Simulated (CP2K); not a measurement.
# C2H4BCl (SMILES BC(=C)Cl): AM1

Aim: the energy change on altering one bond length of C2H4BCl at AM1, from 2 runs. 

The results are computed with CP2K 2026.2.

1 further run of the same task is left out (it didn't finish).

### Step 1. Starting point

C2H4BCl has 8 atoms, charge 0, and is taken as a singlet. As SMILES, `BC(=C)Cl`. The coordinates come from a GFN2-xTB relaxation.

Bond lengths: B1–C2 1.545 Å, C2–C3 1.336 Å, C2–Cl4 1.750 Å, B1–H5 1.166 Å, B1–H6 1.166 Å, C3–H7 1.078 Å, C3–H8 1.076 Å. Angles: B1–C2–C3 124.8°, B1–C2–Cl4 118.5°, C3–C2–Cl4 116.7°, C2–B1–H5 120.7°, C2–B1–H6 118.2°, C2–C3–H7 122.9°, C2–C3–H8 120.0°, H5–B1–H6 121.1°, H7–C3–H8 117.0°.

### Step 2. Energy and gradient at AM1

The input, mol.inp:

```
&GLOBAL
 PROJECT mol
 RUN_TYPE ENERGY_FORCE
 PRINT_LEVEL MEDIUM
&END GLOBAL

&FORCE_EVAL
 METHOD QS
 &DFT
  # Quickstep
  &QS
   METHOD AM1
   EPS_DEFAULT 1.0E-10
   &SE
    &COULOMB
     CUTOFF [angstrom] 50
     RC_RANGE [angstrom] 0
    &END COULOMB
    &EXCHANGE
     CUTOFF [angstrom] 50
     RC_RANGE [angstrom] 0
    &END EXCHANGE
   &END SE
  &END QS
  # isolated system
  &POISSON
   PERIODIC NONE
   POISSON_SOLVER ANALYTIC
  &END POISSON
  # self-consistent field
  &SCF
   SCF_GUESS ATOMIC
   EPS_SCF 1.0E-06
   MAX_SCF 40
   &OT
    MINIMIZER DIIS
    PRECONDITIONER FULL_ALL
   &END OT
   &OUTER_SCF
    EPS_SCF 1.0E-06
    MAX_SCF 5
   &END OUTER_SCF
  &END SCF
  # extra output
  &PRINT
   &MOMENTS
    PERIODIC F
    REFERENCE COM
    MAX_MOMENT 1
   &END MOMENTS
   &MO_CUBES
    NLUMO 5
    NHOMO -1
    WRITE_CUBE F
   &END MO_CUBES
   &HIRSHFELD OFF
   &END HIRSHFELD
  &END PRINT
 &END DFT
 # atoms, cell and kinds
 &SUBSYS
  # vacuum box
  &CELL
   ABC 10.5 11.8 10.6
   PERIODIC NONE
  &END CELL
  &COORD
   B     -0.454260     1.196280    -0.378000
   C     -0.180000    -0.316000    -0.219370
   C      0.682660    -0.847750     0.651810
   Cl    -1.051590    -1.433480    -1.245350
   H     -1.225770     1.582530    -1.161980
   H      0.131000     1.936700     0.307480
   H      0.850610    -1.909660     0.737140
   H      1.247340    -0.208630     1.308270
  &END COORD
  &TOPOLOGY
   &CENTER_COORDINATES
   &END CENTER_COORDINATES
  &END TOPOLOGY
 &END SUBSYS
 &PRINT
  &FORCES ON
  &END FORCES
 &END PRINT
&END FORCE_EVAL
```

Started as:

```
OMP_NUM_THREADS=1 cp2k.psmp mol.inp > mol.out
```

Standard output:

```text
CP2K| version string:                                       CP2K version 2026.2
[...]
 GLOBAL| Method name                                                        CP2K
[...]
 GLOBAL| Run type                                                   ENERGY_FORCE
[...]
                             - Atoms:                                          8
[...]
                             - Spherical basis functions:                     20
[...]
 Number of electrons:                                                         22
[...]
     1 OT DIIS     0.15E+00    0.0     0.47162844       -23.3236929044 -2.33E+01
[...]
     6 OT DIIS     0.15E+00    0.0     0.00000022       -27.6708727845 -6.83E-11
  *** SCF run converged in     6 steps ***
  Core-core repulsion energy [eV]:                           1165.88740936743443
  Core Hamiltonian energy [eV]:                             -1177.35389319616024
  Two-electron integral energy [eV]:                        -1482.99251431003518
  Electronic energy [eV]:                                   -1918.85015035117772
  Total energy [eV]:                                         -752.96274098374340
  Atomic reference energy [eV]:                               754.13303365432182
  Heat of formation [kcal/mol]:                                26.98759224541759
[...]
 SE_DIPOLE| Moment [Debye]         -1.03913251      -0.46045975      -1.14606708
 SE_DIPOLE| Derivative [a.u.]       0.00000000       0.00000000       0.00000000
 *** WARNING in qs_scf_post_se.F:140 :: Printing of MO cube files not ***
 *** implemented for Semi-Empirical method.                           ***
 ENERGY| Total FORCE_EVAL ( QS ) energy [hartree]            -27.670872784457011
 FORCES| Atomic forces [hartree/bohr]
 FORCES|   Atom     x               y               z               |f|
 FORCES|      1  9.66422811E-04 -2.42877864E-02 -1.07598523E-03   2.43308094E-02
 FORCES|      2 -1.00522173E-02 -8.15662763E-03 -1.14280397E-02   1.72678238E-02
 FORCES|      3 -1.03597518E-02  8.97604889E-03 -1.02801908E-02   1.71340665E-02
 FORCES|      4  6.55167837E-03  1.73329245E-02  8.51102991E-03   2.03909880E-02
 FORCES|      5 -1.15772325E-02  3.02739736E-03 -1.20221205E-02   1.69625714E-02
 FORCES|      6  1.03773593E-02  9.02241611E-03  1.17847296E-02   1.81100367E-02
 FORCES|      7  3.70734135E-03 -1.45134368E-02  2.68448715E-03   1.52181043E-02
 FORCES|      8  1.03863998E-02  8.59906399E-03  1.18260896E-02   1.79353728E-02
 FORCES| Sum     4.16333634E-17  5.55111512E-16  0.00000000E+00
 FORCES| Total atomic force                                       5.56670574E-16
[...]
```

Wall time 0.93 s (1 thread of Arm Neoverse N1, shared host); peak memory 0.14 GiB.

### Step 3. The distorted shape, same level

The input, job.inp:

```
&GLOBAL
  PROJECT job
  RUN_TYPE ENERGY_FORCE
  PRINT_LEVEL MEDIUM
&END GLOBAL
&FORCE_EVAL
  METHOD QUICKSTEP
  &DFT
    &QS
      METHOD AM1
      EPS_DEFAULT 1.0E-10
      &SE
        &COULOMB
          CUTOFF [angstrom] 50
          RC_RANGE [angstrom] 0
        &END COULOMB
        &EXCHANGE
          CUTOFF [angstrom] 50
          RC_RANGE [angstrom] 0
        &END EXCHANGE
      &END SE
    &END QS
    &POISSON
      PERIODIC NONE
      POISSON_SOLVER ANALYTIC
    &END POISSON
    &SCF
      SCF_GUESS ATOMIC
      EPS_SCF 1.0E-06
      MAX_SCF 40
      &OT
        MINIMIZER DIIS
        PRECONDITIONER FULL_ALL
      &END OT
      &OUTER_SCF
        EPS_SCF 1.0E-06
        MAX_SCF 5
      &END OUTER_SCF
    &END SCF
    &PRINT
      &MOMENTS
        PERIODIC F
        REFERENCE COM
        MAX_MOMENT 1
      &END MOMENTS
      &MO_CUBES
        NLUMO 5
        NHOMO -1
        WRITE_CUBE F
      &END MO_CUBES
      &HIRSHFELD OFF
      &END HIRSHFELD
    &END PRINT
  &END DFT
  &SUBSYS
    &CELL
      ABC 10.5 11.7 10.6
      PERIODIC NONE
    &END CELL
    &COORD
      B     -0.437459     1.090048    -0.369464
      C     -0.163199    -0.422232    -0.210834
      C      0.699461    -0.953982     0.660346
      Cl    -1.034789    -1.539712    -1.236814
      H     -1.208969     1.476298    -1.153444
      H      0.147801     1.830468     0.316016
      H      0.850610    -1.909660     0.737140
      H      1.264141    -0.314862     1.316806
    &END COORD
    &TOPOLOGY
      &CENTER_COORDINATES
      &END CENTER_COORDINATES
    &END TOPOLOGY
  &END SUBSYS
  &PRINT
    &FORCES ON
    &END FORCES
  &END PRINT
&END FORCE_EVAL
```

Started as:

```
OMP_NUM_THREADS=1 cp2k.psmp -i job.inp > job.out 2>&1
```

Standard output:

```text
CP2K| version string:                                       CP2K version 2026.2
[...]
 GLOBAL| Method name                                                        CP2K
[...]
 GLOBAL| Run type                                                   ENERGY_FORCE
[...]
                             - Atoms:                                          8
[...]
                             - Spherical basis functions:                     20
[...]
 Number of electrons:                                                         22
[...]
     1 OT DIIS     0.15E+00    0.0     0.47413519       -23.2872756608 -2.33E+01
[...]
     6 OT DIIS     0.15E+00    0.0     0.00000024       -27.6582018740 -7.99E-11
  *** SCF run converged in     6 steps ***
  Core-core repulsion energy [eV]:                           1171.10926227965456
  Core Hamiltonian energy [eV]:                             -1177.87607359900517
  Two-electron integral energy [eV]:                        -1491.70227331390220
  Electronic energy [eV]:                                   -1923.72721025595592
  Total energy [eV]:                                         -752.61794797630159
  Atomic reference energy [eV]:                               754.13303365432182
  Heat of formation [kcal/mol]:                                34.93870851559794
[...]
 SE_DIPOLE| Moment [Debye]         -1.00009324      -0.53426138      -1.11102037
 SE_DIPOLE| Derivative [a.u.]       0.00000000       0.00000000       0.00000000
 *** WARNING in qs_scf_post_se.F:140 :: Printing of MO cube files not ***
 *** implemented for Semi-Empirical method.                           ***
 ENERGY| Total FORCE_EVAL ( QS ) energy [hartree]            -27.658201874030237
 FORCES| Atomic forces [hartree/bohr]
 FORCES|   Atom     x               y               z               |f|
 FORCES|      1  7.65630696E-04 -2.38501846E-02 -1.25125818E-03   2.38952536E-02
 FORCES|      2 -1.28097494E-02 -3.58310892E-03 -1.39607220E-02   1.92828968E-02
 FORCES|      3 -2.46853278E-02  9.91334035E-02 -1.75962837E-02   1.03664971E-01
 FORCES|      4  6.47995269E-03  1.74405516E-02  8.44405833E-03   2.04319541E-02
 FORCES|      5 -1.15833381E-02  3.04669826E-03 -1.20264994E-02   1.69732960E-02
 FORCES|      6  1.03811560E-02  8.99521139E-03  1.17861038E-02   1.80995710E-02
 FORCES|      7  2.03927904E-02 -1.14245647E-01  1.16719661E-02   1.16636909E-01
 FORCES|      8  1.10588855E-02  1.30630757E-02  1.29326350E-02   2.14521780E-02
 FORCES| Sum     3.74700271E-16 -5.55111512E-17  2.49800181E-16
 FORCES| Total atomic force                                       4.53742120E-16
[...]
```

Wall time 0.93 s (1 thread of Arm Neoverse N1, shared host); peak memory 0.14 GiB.

### Step 4. Outcome

At AM1:

| quantity | value |
| --- | --- |
| first shape: total energy | -27.67087 Eh |
| first shape: dipole moment | 1.61 D |
| first shape: heat of formation at this unrelaxed shape | 27.0 kcal/mol |
| first shape: largest force on an atom | 1.251 eV/Å |
| distorted shape: total energy | -27.65820 Eh |
| distorted shape: dipole moment | 1.59 D |
| distorted shape: heat of formation at this unrelaxed shape | 34.9 kcal/mol |
| distorted shape: largest force on an atom | 5.998 eV/Å |
| energy change with the C3–H7 bond shortened from 1.078 to 0.971 Å | 0.345 eV |

What this shows: With the C3–H7 bond shortened from 1.078 to 0.971 Å the energy rises by 0.34 eV (33.3 kJ/mol). The first shape isn't relaxed at this level, so the change isn't measured from a minimum. The largest force (first shape) is 1.25 eV/Å: the shape isn't a stationary point for this species at this level.
